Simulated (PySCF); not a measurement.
**One shape, several levels: CH4GeOS (SMILES O=[CH][GeH2][SH])**

Wanted: a comparison of 6 runs (HF/3-21G, HF/def2-SVP, HF/6-311G**, PBE/6-31G, B3LYP/6-31G*, TPSS/def2-TZVP) of CH4GeOS. 

The results are computed with PySCF 2.14.0.

### 1 The molecule

The species is CH4GeOS (8 atoms), meant as a singlet with charge 0. As SMILES, `O=[CH][GeH2][SH]`. Geometry: a GFN2-xTB relaxation, a rough one for these elements and not checked as a minimum. This is one conformer, not always the lowest.

Bond lengths: O1–C2 1.195 Å, C2–Ge3 2.018 Å, Ge3–S4 2.209 Å, C2–H5 1.109 Å, Ge3–H6 1.509 Å, Ge3–H7 1.512 Å, S4–H8 1.328 Å. Angles: O1–C2–Ge3 122.6°, C2–Ge3–S4 109.2°, O1–C2–H5 120.9°, Ge3–C2–H5 116.5°, C2–Ge3–H6 112.3°, C2–Ge3–H7 110.6°, S4–Ge3–H6 104.7°, S4–Ge3–H7 110.2°, Ge3–S4–H8 94.3°, H6–Ge3–H7 109.6°.

### 2 Energy and forces at HF/3-21G (run 1)

File calc.py:

```python
from pyscf import gto, scf

mol = gto.M(
    atom=[
    ('O', (0.046560, 0.144560, -2.255280)),
    ('C', (-0.397400, 0.576700, -1.232940)),
    ('Ge', (0.492430, 0.270880, 0.552830)),
    ('S', (-0.619330, -1.282950, 1.661900)),
    ('H', (-1.356750, 1.131910, -1.218290)),
    ('H', (0.432590, 1.491780, 1.438110)),
    ('H', (1.932740, -0.150740, 0.365200)),
    ('H', (-0.530850, -2.182150, 0.688480)),
],
    verbose=4,
    basis='3-21g',
    charge=0,
    spin=0,
    max_memory=1860,
)

hf = scf.RHF(mol)
hf.conv_tol = 1e-10
hf.kernel()
if not hf.converged:
    hf = hf.newton().run(hf.mo_coeff, hf.mo_occ)

e_tot = hf.e_tot
print('E(%s) = %.9f' % ('HF', e_tot))
grad = hf.nuc_grad_method().kernel()
dip = hf.dip_moment()
pop, q = hf.mulliken_pop()
```

On the command line:

```
OMP_NUM_THREADS=1 python calc.py
```

Log:

```text
PySCF version 2.14.0

[... 68 lines left out ...]
converged SCF energy = -2575.29647464998
[... 12 lines left out ...]
Dipole moment(X, Y, Z, Debye):  0.27835,  1.50088,  0.07177
[... 70 lines left out ...]
charge of    7H =      0.07958
```

It took 3.3 s on 1 thread of Intel Xeon at 2.70GHz, shared host; peak memory 0.13 GiB.

### 3 Energy and gradient at HF/def2-SVP (run 2)

File job.py:

```python
from pyscf import gto

system = gto.M(
    atom=[
    ('O', (0.046560, 0.144560, -2.255280)),
    ('C', (-0.397400, 0.576700, -1.232940)),
    ('Ge', (0.492430, 0.270880, 0.552830)),
    ('S', (-0.619330, -1.282950, 1.661900)),
    ('H', (-1.356750, 1.131910, -1.218290)),
    ('H', (0.432590, 1.491780, 1.438110)),
    ('H', (1.932740, -0.150740, 0.365200)),
    ('H', (-0.530850, -2.182150, 0.688480)),
],
    charge=0,
    verbose=4,
    max_memory=1860,
    spin=0,
    basis='def2-svp',
)

myscf = system.RHF()
myscf.conv_tol = 1e-10
myscf.kernel()
if not myscf.converged:
    myscf = myscf.newton().run(myscf.mo_coeff, myscf.mo_occ)

e_final = myscf.e_tot
print('E = %.10f Eh' % e_final)
grad = myscf.nuc_grad_method().kernel()
myscf.analyze()
```

On the command line:

```
OMP_NUM_THREADS=1 python job.py
```

Log:

```text
PySCF version 2.14.0

[... 99 lines left out ...]
MO #8   energy= -11.3444690641474  occ= 2
[... 17 lines left out ...]
MO #26  energy= -0.671305145062941 occ= 2
[... 17 lines left out ...]
MO #44  energy= 0.437156319723646  occ= 0
[... 17 lines left out ...]
MO #62  energy= 1.04879959704383   occ= 0
[... 17 lines left out ...]
MO #80  energy= 2.02437336617902   occ= 0
[... 17 lines left out ...]
MO #98  energy= 3.99728885803371   occ= 0
[... 109 lines left out ...]
Dipole moment(X, Y, Z, Debye): -0.18514,  1.00723,  0.93981
```

It took 11 s on 1 thread of Intel Xeon at 2.70GHz, shared host; peak memory 0.21 GiB.

### 4 Energy and gradient at HF/6-311G(d,p) (run 3)

File job.py:

```python
import pyscf.grad
from pyscf import gto, scf

system = gto.M(
    atom='''
O      0.046560     0.144560    -2.255280
C     -0.397400     0.576700    -1.232940
Ge     0.492430     0.270880     0.552830
S     -0.619330    -1.282950     1.661900
H     -1.356750     1.131910    -1.218290
H      0.432590     1.491780     1.438110
H      1.932740    -0.150740     0.365200
H     -0.530850    -2.182150     0.688480
''',
    spin=0,
    verbose=3,
    basis='6-311g**',
    max_memory=1860,
)

mf = scf.RHF(system)
mf.conv_tol = 1e-10
mf.kernel()
if not mf.converged:
    mf = mf.newton().run(mf.mo_coeff, mf.mo_occ)

etot = mf.e_tot
print('E = %.10f Eh' % etot)
grad = mf.Gradients().kernel()
mf.analyze()
```

On the command line:

```
OMP_NUM_THREADS=1 python job.py
```

Log:

```text
converged SCF energy = -2587.94353729441
[... 29 lines left out ...]
MO #20  energy= -1.66207047806051  occ= 2
[... 21 lines left out ...]
MO #42  energy= 0.225208544097907  occ= 0
[... 21 lines left out ...]
MO #64  energy= 0.968358400798539  occ= 0
[... 21 lines left out ...]
MO #86  energy= 1.9657507846486    occ= 0
[... 21 lines left out ...]
MO #108 energy= 3.71372314202262   occ= 0
[... 21 lines left out ...]
MO #130 energy= 850.71774165261    occ= 0
[... 9 lines left out ...]
Dipole moment(X, Y, Z, Debye): -0.10207,  1.16180,  0.78725
```

It took 21 s on 1 thread of Intel Xeon at 2.70GHz, shared host; peak memory 0.39 GiB.

Runs 4 to 5 aren't shown in full; the table further down has their settings and results.

### 5 Energy and gradient at TPSS/def2-TZVP (run 6)

File run.py:

```python
import pyscf.grad
from pyscf import gto, dft

mol = gto.M(
    atom='''
O      0.087986     0.273179    -4.261862
C     -0.750977     1.089805    -2.329919
Ge     0.930558     0.511889     1.044697
S     -1.170364    -2.424424     3.140536
H     -2.563886     2.139000    -2.302234
H      0.817477     2.819056     2.717634
H      3.652349    -0.284857     0.690128
H     -1.003161    -4.123666     1.301039
''',
    unit='bohr',
    verbose=4,
    spin=0,
    basis='def2-tzvp',
    charge=0,
    max_memory=1860,
)

mf = dft.RKS(mol, xc='tpss')
mf.conv_tol = 1e-10
mf.grids.level = 5
mf.kernel()
if not mf.converged:
    mf = mf.newton().run(mf.mo_coeff, mf.mo_occ)

e_tot = mf.e_tot
print('E(%s) = %.9f' % ('TPSS', e_tot))
grad = mf.Gradients().kernel()
mf.analyze()
```

On the command line:

```
OMP_NUM_THREADS=1 python run.py
```

Log:

```text
PySCF version 2.14.0

[... 126 lines left out ...]
MO #21  energy= -1.1118973126928   occ= 2
[... 29 lines left out ...]
MO #51  energy= 0.283714161449546  occ= 0
[... 29 lines left out ...]
MO #81  energy= 1.04582508136944   occ= 0
[... 29 lines left out ...]
MO #111 energy= 1.92792190767642   occ= 0
[... 29 lines left out ...]
MO #141 energy= 3.12160721336569   occ= 0
[... 29 lines left out ...]
MO #171 energy= 43.5770007509918   occ= 0
[... 182 lines left out ...]
Dipole moment(X, Y, Z, Debye): -0.23459,  0.80636,  0.57270
```

It took 2.7 min on 1 thread of Intel Xeon at 2.70GHz, shared host; peak memory 2.2 GiB.

### 6 The series

| run | level | integration grid | Cartesian functions | energy (Eh) | dipole moment (D) | HOMO energy (eV) | LUMO energy (eV) | wall time |
| --- | --- | --- | --- | --- | --- | --- | --- | --- |
| 1 | HF/3-21G | – | no | -2575.296475 | 1.53 | -10.18 | 2.14 | 3.3 s |
| 2 | HF/def2-SVP | – | no | -2587.472159 | 1.39 | -10.13 | 2.36 | 11 s |
| 3 | HF/6-311G** | – | no | -2587.943537 | 1.41 | -10.17 | 1.98 | 21 s |
| 4 | PBE/6-31G | 5 | no | -2589.847672 | 1.03 | -5.62 | -2.94 | 30 s |
| 5 | B3LYP/6-31G* (Cartesian functions) | 5 | yes | -2590.680189 | 0.97 | -6.66 | -1.83 | 42 s |
| 6 | TPSS/def2-TZVP | 5 | no | -2590.999981 | 1.02 | -5.83 | -2.77 | 2.7 min |

### 7 Results

| quantity | value |
| --- | --- |
| run 6: total energy | -2590.99998 Eh |
| run 6: dipole moment | 1.02 D |
| run 6: HOMO energy | -5.83 eV |
| run 6: LUMO energy | -2.77 eV |
| run 6: HOMO–LUMO gap | 3.06 eV |
| run 6: largest force on an atom | 1.261 eV/Å |

In words: The dipole moment (its size) runs from 0.97 D (B3LYP/6-31G*) to 1.53 D (HF/3-21G). The two ends differ in method and basis. The HOMO–LUMO gap runs from 2.68 eV (PBE/6-31G) to 12.49 eV (HF/def2-SVP). Totals of different functionals can't be ranked against each other. All runs together took 4.5 min, the longest 2.7 min.
